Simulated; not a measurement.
**CsK3Ni (element-swapped structure): how the settings move a single-point run**

Question: which choices in the input matter for CsK3Ni (element-swapped structure)?

Computed with an electronic-structure code (reference: DFT PBE, plane waves, PAW, scalar-relativistic, no spin polarisation, unless a step's input says otherwise).

## 1. The structure to begin with

The structure is hexagonal, space group P6_3/mmc (No. 194). Conventional cell: a = 7.748 Å, b = 7.748 Å, c = 6.491 Å, α = 90.00°, β = 90.00°, γ = 120.00°. Cs (site symmetry -6m2) is surrounded by 12 K at 3.87 to 4.00 Å. Around Ni (site symmetry -3m) lie 6 K at 2.69 Å. Around K (site symmetry mm2) lie 2 Ni at 2.69 Å.

Structure file:

```
CELL_PARAMETERS angstrom
7.74797 0.00000 0.00000
-3.87398 6.70994 0.00000
0.00000 0.00000 6.49085
ATOMIC_POSITIONS crystal
Cs 0.33330 0.66670 0.75000
Cs 0.66660 0.33330 0.25000
Ni 0.00000 0.00000 0.00000
Ni 0.00000 0.00000 0.50000
K 0.15948 0.31895 0.25000
K 0.84053 0.15948 0.75000
K 0.68105 0.84053 0.25000
K 0.84053 0.68105 0.75000
K 0.15948 0.84053 0.25000
K 0.31895 0.15947 0.75000
```

## 2. The reference run

Input file input.yaml:

```yaml
crystal:
  lattice:
    - [7.747968, 0.0, 0.0]
    - [-3.873984, 6.70994, 0.0]
    - [0.0, 0.0, 6.490845]
  atoms:
    - { symbol: Cs, position: [0.3333, 0.6667, 0.75] }
    - { symbol: Cs, position: [0.6666, 0.3333, 0.25] }
    - { symbol: Ni, position: [0.0, 0.0, 0.0] }
    - { symbol: Ni, position: [0.0, 0.0, 0.5] }
    - { symbol: K, position: [0.15948, 0.31895, 0.25] }
    - { symbol: K, position: [0.84053, 0.15948, 0.75] }
    - { symbol: K, position: [0.68105, 0.84053, 0.25] }
    - { symbol: K, position: [0.84052, 0.68105, 0.75] }
    - { symbol: K, position: [0.15947, 0.84052, 0.25] }
    - { symbol: K, position: [0.31895, 0.15947, 0.75] }
  symmetry: { tolerance: 0.0003 }
kpoints:
  mp_grid: { grid: [3, 3, 3], shift: [0, 0, 0] }
magnetization:
  spin_polarized: false
scf:
  occupations: { method: fermi_dirac }
hamiltonian:
  pseudopotentials: { kind: paw }
  xc: pbe
basis:
  ecutwfc: 420
output:
  forces: true
  stress: true
  eigenvalues: true
  write_density: true
  write_potential: true
  elf: true
  volumetric_format: npy
```

Run with:

```bash
$ dft run input.yaml --threads 1 --pin off --max-ram 2560MiB --backend cpu --events-out ev --progress --plain --runs-dir out
```

What it wrote (excerpt; [...] marks lines left out):

```text
Warning: the atoms were moved onto the symmetric positions of the space group found under crystal.symmetry.tolerance 3.0e-4 (fractional; no operation is sought that the atoms, as they stand in a round, miss by more than twice it, and no atom is moved by as much as it), and the run uses [...]
Warning: RAYON_NUM_THREADS=1 ignored (pool sized by the plan → 1); use --threads N
[...]
Pseudopotentials: kind: paw
Pseudopotential: Cs, paw, valence charge 9, recommended cutoff 420 eV (normal), Cs.paw
Pseudopotential: Ni, paw, valence charge 18, recommended cutoff 420 eV (normal), Ni.paw
Pseudopotential: K, paw, valence charge 9, recommended cutoff 420 eV (normal), K.paw
Functional definition: PBE
[...]
Crystal: 10 atoms, lattice volume = 337.449 Å³
Basis set: ecut = 420 eV, 6567 PW (Γ), exchange–correlation on 108×108×90 points (8 copies of the dense FFT grid, shifted against one another)
Bands: 65, of which v1, the nominal top of the filled ones, is band 54 counted from 1 (53 counted from 0)
Symmetry: 24 space group operations
Space group: P63/mmc (ITA 194), of the structure as read, at distance tolerance 2.1e-3 Å
k-points: 6 of 27
[...]
SCF iter   1: F=—  HF=-32239.115824 eV  |F-HF|=—  |Δ(HF+E_count)|=         —  Δρ=5.82e-3  dr2=1.23e-1  ethr=1.77e-3  ⟨swp⟩=10.0  Hψ=1684  notcnv=0
[...]
SCF iter   9: F=-32239.095928 eV  HF=-32239.095928 eV  |F-HF|=4.14e-9  |Δ(HF+E_count)|=   1.35e-8  Δρ=1.95e-6  dr2=1.38e-8  ethr=9.26e-11  ⟨swp⟩=12.2  Hψ=2773  notcnv=0
[...]
SCF converged after 9 iterations
Free energy (F): -32239.095928 eV
[...]
E sigma→0 (E₀):  -32238.941933 eV
Entropy (-TS):   -0.307990 eV (-30.799 meV/atom)
Fermi energy:    7.086247 eV
[...]
--- Forces (eV/Å), atoms counted from 1 ---
  atom   1  Cs     0.00000000     0.00000000    -0.00000000
  atom   2  Cs     0.00000000    -0.00000000     0.00000000
  atom   3  Ni    -0.00000000    -0.00000000    -0.00000000
  atom   4  Ni    -0.00000000    -0.00000000    -0.00000000
  atom   5  K      0.00000000     1.27629078     0.00000000
  atom   6  K     -1.10530023     0.63814539     0.00000000
  atom   7  K     -1.10530023    -0.63814539    -0.00000000
  atom   8  K     -0.00000000    -1.27629078     0.00000000
[...]
--- Stress (GPa, compression-positive) ---
        8.790254      -0.000000       0.000000
       -0.000000       8.790254       0.000000
        0.000000       0.000000       7.510443
  P = ⅓ Tr σ = 8.3637 GPa (83.637 kbar)
--- Band table (eV; the first three rows and the last of 6) ---
[...]
```

It took 22 s on 1 thread of AMD EPYC 7R43 (Zen 3), shared host; peak memory 0.62 GiB.

## 3. Variant: occupations.method tetrahedron, ecutwfc 25.7 Ry

input.yaml: that of step 2 with these lines changed.

```diff
@@ -22,3 +22,3 @@
 scf:
-  occupations: { method: fermi_dirac }
+  occupations: { method: tetrahedron }
 hamiltonian:
@@ -27,3 +27,3 @@
 basis:
-  ecutwfc: 420
+  ecutwfc: "25.7 Ry"
 output:
@@ -32,5 +32 @@
   eigenvalues: true
-  write_density: true
-  write_potential: true
-  elf: true
-  volumetric_format: npy
```

Run with:

```bash
$ dft run input.yaml --threads 1 --pin off --max-ram 2560MiB --backend cpu --events-out ev --progress --plain --runs-dir out
```

What it wrote (excerpt; [...] marks lines left out):

```text
Warning: output.forces, output.stress, relax.cell or npt_langevin: where a Kohn–Sham band that disperses or a degenerate level is filled in part under the method tetrahedron, the forces or the stress that this run publishes need not agree with its energy (scf.occupations.method in the [...]
Warning: the atoms were moved onto the symmetric positions of the space group found under crystal.symmetry.tolerance 3.0e-4 (fractional; no operation is sought that the atoms, as they stand in a round, miss by more than twice it, and no atom is moved by as much as it), and the run uses [...]
Warning: basis.ecutwfc = 349.6663132609458 eV is below the records' recommended 420 eV, and the density's cutoff is lower with it unless basis.ecutrho_ratio is high enough to keep the records' density cutoff: compare with a run at a higher cutoff
Warning: RAYON_NUM_THREADS=1 ignored (pool sized by the plan → 1); use --threads N
band count auto-derived: 67 (N_el = 108.0; filled up to band 54; 65 by the electrons, moments and atoms)
[...]
[... 3 set-up lines as earlier in the session ...]
[...]
SCF iter   1: F=—  HF=-32238.953889 eV  |F-HF|=—  |Δ(HF+E_count)|=         —  Δρ=5.82e-3  dr2=1.29e-1  ethr=1.77e-3  ⟨swp⟩=8.5  Hψ=1760  notcnv=0  defer=5
[...]
SCF iter  13: F=-32238.930507 eV  HF=-32238.930507 eV  |F-HF|=1.49e-8  |Δ(HF+E_count)|=   5.78e-6  Δρ=2.44e-6  dr2=2.02e-8  ethr=9.26e-11  ⟨swp⟩=7.2  Hψ=1831  notcnv=0
[...]
SCF converged after 13 iterations
Stability not checked: this state was not tested for a lower state beside it, because cold or Methfessel-Paxton smearing, or corrected tetrahedra, fill the levels in a way that the test cannot read (fill_not_monotonic; see scf.lower_state_search)
Free energy (F): -32238.930507 eV
[...]
E sigma→0 (E₀):  -32238.930507 eV
Entropy (-TS):   -0.027769 eV (-2.777 meV/atom)
Fermi energy:    7.106066 eV
[...]
--- Forces (eV/Å), atoms counted from 1 ---
  atom   1  Cs    -0.00000000     0.00000000    -0.00000000
  atom   2  Cs     0.00000000    -0.00000000     0.00000000
  atom   3  Ni    -0.00000000     0.00000000    -0.00000000
  atom   4  Ni    -0.00000000    -0.00000000    -0.00000000
  atom   5  K      0.00000000     1.29351575     0.00000000
  atom   6  K     -1.12021750     0.64675787     0.00000000
  atom   7  K     -1.12021750    -0.64675787    -0.00000000
  atom   8  K     -0.00000000    -1.29351575     0.00000000
[...]
--- Stress (GPa, compression-positive) ---
        8.945949      -0.000000       0.000000
       -0.000000       8.945949       0.000000
        0.000000       0.000000       7.170943
  P = ⅓ Tr σ = 8.3543 GPa (83.543 kbar)
--- Band table (eV; the first three rows and the last of 6) ---
[...]
```

Run time: 15 s. Hardware: 1 thread of AMD EPYC 7R43 (Zen 3), shared host; peak memory 0.57 GiB.

Changing the smearing and cutoff moves the energy by +1.1 meV/atom (σ→0 values). The log warns that the cutoff is under what these potentials recommend, so the shift holds truncation error.

## 4. Variant: dispersion d3bj

input.yaml: that of step 2 with these lines changed.

```diff
@@ -26,2 +26,3 @@
   xc: pbe
+  dispersion: d3bj
 basis:
```

Run with:

```bash
$ dft run input.yaml --threads 1 --pin off --max-ram 2560MiB --backend cpu --events-out ev --progress --plain --runs-dir out
```

What it wrote (excerpt; [...] marks lines left out):

```text
Warning: the atoms were moved onto the symmetric positions of the space group found under crystal.symmetry.tolerance 3.0e-4 (fractional; no operation is sought that the atoms, as they stand in a round, miss by more than twice it, and no atom is moved by as much as it), and the run uses [...]
Warning: RAYON_NUM_THREADS=1 ignored (pool sized by the plan → 1); use --threads N
[...]
[... 5 set-up lines as earlier in the session ...]
[...]
Crystal: 10 atoms, lattice volume = 337.449 Å³
Basis set: ecut = 420 eV, 6567 PW (Γ), exchange–correlation on 108×108×90 points (8 copies of the dense FFT grid, shifted against one another)
Bands: 65, of which v1, the nominal top of the filled ones, is band 54 counted from 1 (53 counted from 0)
[... 1 set-up line as earlier in the session ...]
[...]
SCF iter   9: F=-32241.446094 eV  HF=-32241.446094 eV  |F-HF|=4.14e-9  |Δ(HF+E_count)|=   1.35e-8  Δρ=1.95e-6  dr2=1.38e-8  ethr=9.26e-11  ⟨swp⟩=12.2  Hψ=2773  notcnv=0
[...]
SCF converged after 9 iterations
Free energy (F): -32241.446094 eV
[...]
E sigma→0 (E₀):  -32241.292099 eV
Entropy (-TS):   -0.307990 eV (-30.799 meV/atom)
Fermi energy:    7.086247 eV
[...]
--- Forces (eV/Å), atoms counted from 1 ---
  atom   1  Cs     0.00000000     0.00000000    -0.00000000
  atom   2  Cs     0.00000000    -0.00000000     0.00000000
  atom   3  Ni    -0.00000000     0.00000000    -0.00000000
  atom   4  Ni    -0.00000000     0.00000000    -0.00000000
  atom   5  K      0.00000000     1.27848871     0.00000000
  atom   6  K     -1.10720370     0.63924436     0.00000000
  atom   7  K     -1.10720370    -0.63924436    -0.00000000
  atom   8  K     -0.00000000    -1.27848871     0.00000000
[...]
--- Stress (GPa, compression-positive) ---
        7.729883      -0.000000       0.000000
       -0.000000       7.729883       0.000000
        0.000000       0.000000       6.399522
  P = ⅓ Tr σ = 7.2864 GPa (72.864 kbar)
--- Band table (eV; the first three rows and the last of 6) ---
[...]
```

It took 22 s on 1 thread of AMD EPYC 7R43 (Zen 3), shared host; peak memory 0.63 GiB.

The energy moves by -235.0 meV/atom, nearly all of it the dispersion term itself (-235.0 meV/atom); that offset belongs to the model and is no gain or loss of stability; the pressure goes from 8.4 to 7.3 GPa.

## 5. Again, with mp_grid.grid [2, 2, 2], spin_polarized left out

input.yaml: that of step 2 with these lines changed.

```diff
@@ -18,5 +18,3 @@
 kpoints:
-  mp_grid: { grid: [3, 3, 3], shift: [0, 0, 0] }
-magnetization:
-  spin_polarized: false
+  mp_grid: { grid: [2, 2, 2], shift: [0, 0, 0] }
 scf:
@@ -32,5 +30 @@
   eigenvalues: true
-  write_density: true
-  write_potential: true
-  elf: true
-  volumetric_format: npy
```

Run with:

```bash
$ dft run input.yaml --threads 1 --pin off --max-ram 2560MiB --backend cpu --events-out ev --progress --plain --runs-dir out
```

What it wrote (excerpt; [...] marks lines left out):

```text
Warning: the atoms were moved onto the symmetric positions of the space group found under crystal.symmetry.tolerance 3.0e-4 (fractional; no operation is sought that the atoms, as they stand in a round, miss by more than twice it, and no atom is moved by as much as it), and the run uses [...]
Warning: RAYON_NUM_THREADS=1 ignored (pool sized by the plan → 1); use --threads N
[...]
[... 5 set-up lines as earlier in the session ...]
[...]
Crystal: 10 atoms, lattice volume = 337.449 Å³
Basis set: ecut = 420 eV, 6567 PW (Γ), exchange–correlation on 108×108×90 points (8 copies of the dense FFT grid, shifted against one another)
Bands: 65, of which v1, the nominal top of the filled ones, is band 54 counted from 1 (53 counted from 0)
[... 1 set-up line as earlier in the session ...]
[...]
SCF iter   1: F=—  HF=-32238.983155 eV  |F-HF|=—  |Δ(HF+E_count)|=         —  Δρ=6.42e-3  dr2=3.33e-1  ethr=1.77e-3  ⟨swp⟩=12.5  Hψ=1187  notcnv=0
[...]
SCF iter   9: F=-32238.915458 eV  HF=-32238.915458 eV  |F-HF|=1.64e-9  |Δ(HF+E_count)|=   2.18e-8  Δρ=1.75e-6  dr2=1.46e-8  ethr=9.26e-11  ⟨swp⟩=8.2  Hψ=1077  notcnv=0
[...]
SCF converged after 9 iterations
Free energy (F): -32238.915458 eV
[...]
E sigma→0 (E₀):  -32238.770022 eV
Entropy (-TS):   -0.290873 eV (-29.087 meV/atom)
Fermi energy:    7.022554 eV
[...]
--- Forces (eV/Å), atoms counted from 1 ---
  atom   1  Cs     0.00000000     0.00000000     0.00000000
  atom   2  Cs    -0.00000000    -0.00000000    -0.00000000
  atom   3  Ni     0.00000000    -0.00000000     0.00000000
  atom   4  Ni    -0.00000000     0.00000000     0.00000000
  atom   5  K     -0.00000000     1.26656834     0.00000000
  atom   6  K     -1.09688036     0.63328417     0.00000000
  atom   7  K     -1.09688036    -0.63328417    -0.00000000
  atom   8  K      0.00000000    -1.26656834    -0.00000000
[...]
--- Stress (GPa, compression-positive) ---
        8.749941       0.000000       0.000000
        0.000000       8.749941       0.000000
        0.000000       0.000000       7.609378
  P = ⅓ Tr σ = 8.3698 GPa (83.698 kbar)
--- Band table (eV) ---
[...]
```

Run time: 11 s. Hardware: 1 thread of AMD EPYC 7R43 (Zen 3), shared host; peak memory 0.61 GiB.


## 6. Changing settings: mp_grid.grid [2, 2, 2], occupations.width 0.3

input.yaml: that of step 2 with these lines changed.

```diff
@@ -18,3 +18,3 @@
 kpoints:
-  mp_grid: { grid: [3, 3, 3], shift: [0, 0, 0] }
+  mp_grid: { grid: [2, 2, 2], shift: [0, 0, 0] }
 magnetization:
@@ -22,3 +22,3 @@
 scf:
-  occupations: { method: fermi_dirac }
+  occupations: { method: fermi_dirac, width: 0.3 }
 hamiltonian:
```

Run with:

```bash
$ dft run input.yaml --threads 1 --pin off --max-ram 2560MiB --backend cpu --events-out ev --progress --plain --runs-dir out
```

What it wrote (excerpt; [...] marks lines left out):

```text
Warning: the atoms were moved onto the symmetric positions of the space group found under crystal.symmetry.tolerance 3.0e-4 (fractional; no operation is sought that the atoms, as they stand in a round, miss by more than twice it, and no atom is moved by as much as it), and the run uses [...]
Warning: RAYON_NUM_THREADS=1 ignored (pool sized by the plan → 1); use --threads N
band count auto-derived: 73 (N_el = 108.0; filled up to band 54; 65 by the electrons, moments and atoms)
[...]
[... 5 set-up lines as earlier in the session ...]
[...]
Crystal: 10 atoms, lattice volume = 337.449 Å³
Basis set: ecut = 420 eV, 6567 PW (Γ), exchange–correlation on 108×108×90 points (8 copies of the dense FFT grid, shifted against one another)
[...]
SCF iter   1: F=—  HF=-32240.163072 eV  |F-HF|=—  |Δ(HF+E_count)|=         —  Δρ=1.53e-2  dr2=1.68e0  ethr=1.77e-3  ⟨swp⟩=11.0  Hψ=1390  notcnv=0
[...]
SCF iter   9: F=-32240.045805 eV  HF=-32240.045805 eV  |F-HF|=1.27e-8  |Δ(HF+E_count)|=   1.68e-7  Δρ=3.02e-6  dr2=5.00e-8  ethr=9.26e-11  ⟨swp⟩=7.0  Hψ=2055  notcnv=0
[...]
SCF converged after 9 iterations
Free energy (F): -32240.045805 eV
[...]
E sigma→0 (E₀):  -32238.793464 eV
Entropy (-TS):   -2.504682 eV (-250.468 meV/atom)
Fermi energy:    6.980004 eV
[...]
--- Forces (eV/Å), atoms counted from 1 ---
  atom   1  Cs     0.00000000     0.00000000     0.00000000
  atom   2  Cs     0.00000000    -0.00000000    -0.00000000
  atom   3  Ni     0.00000000    -0.00000000    -0.00000000
  atom   4  Ni    -0.00000000    -0.00000000     0.00000000
  atom   5  K     -0.00000000     1.31283650     0.00000000
  atom   6  K     -1.13694976     0.65641825     0.00000000
  atom   7  K     -1.13694976    -0.65641825    -0.00000000
  atom   8  K     -0.00000000    -1.31283650    -0.00000000
[...]
--- Stress (GPa, compression-positive) ---
        8.909975       0.000000       0.000000
        0.000000       8.909975       0.000000
        0.000000       0.000000       8.451164
  P = ⅓ Tr σ = 8.7570 GPa (87.570 kbar)
--- Band table (eV) ---
[...]
```

Wall time 15 s (1 thread of AMD EPYC 7R43 (Zen 3), shared host); peak memory 0.62 GiB.

Changing the k-point mesh and smearing moves the energy by +14.8 meV/atom (σ→0 values), and the pressure goes from 8.4 to 8.8 GPa and the largest force goes from 1.28 to 1.31 eV/Å. Cost: 15 s against 22 s. The variant is not converged in its settings.

## 7. All runs together

```csv
run,ending,energy change,pressure (GPa),gap (eV),force (eV/Å),cycles,time
reference,converged,0,8.4,0.00,1.28,9,22 s
"1: occupations.method tetrahedron, ecutwfc 25.7 Ry",converged,+1.1 meV/atom (σ→0),8.4,0.00,1.29,13,15 s
2: dispersion d3bj,converged,-235.0 meV/atom (with the dispersion term),7.3,0.00,1.28,9,22 s
"3: mp_grid.grid [2, 2, 2], spin_polarized left out",converged,+18.0 meV/atom,8.4,0.00,1.27,9,11 s
"4: mp_grid.grid [2, 2, 2], occupations.width 0.3",converged,+14.8 meV/atom (σ→0),8.8,0.00,1.31,9,15 s
```

Times don't compare one to one where runs were asked for different outputs or read a saved state (see the inputs); cycles may leave out searches for a lower state.

Residual by cycle in the longest SCF loop of each run; runs are numbered as in the table. The quantity is the density residual dr2, in eV.

```csv
cycle,reference,run 1,run 2,run 3,run 4
1,0.123,0.129,0.123,0.333,1.68
2,0.0757,0.135,0.0757,0.209,0.764
3,0.018,0.312,0.018,0.0221,0.00815
4,0.00118,0.0467,0.00118,0.00142,9.5e-4
5,1.3e-4,0.0224,1.3e-4,1.9e-4,3.1e-4
6,1.6e-5,0.00925,1.6e-5,3.0e-5,8.5e-5
8,3.0e-7,5.1e-4,3.0e-7,2.2e-7,8.0e-7
9,1.4e-8,1.4e-4,1.4e-8,1.5e-8,5.0e-8
10,-,2.0e-4,-,-,-
11,-,4.4e-7,-,-,-
12,-,3.3e-7,-,-,-
13,-,2.0e-8,-,-,-
```

What this shows: Run 1 ran under the cutoff that the potentials recommend, as the log warns, so basis error is mixed into its values.

The reference has limits of its own: it has no spin polarisation, so a magnetic state may lie lower; its mesh is coarse for a cell with so small a gap or none; the structure is made up and not relaxed.
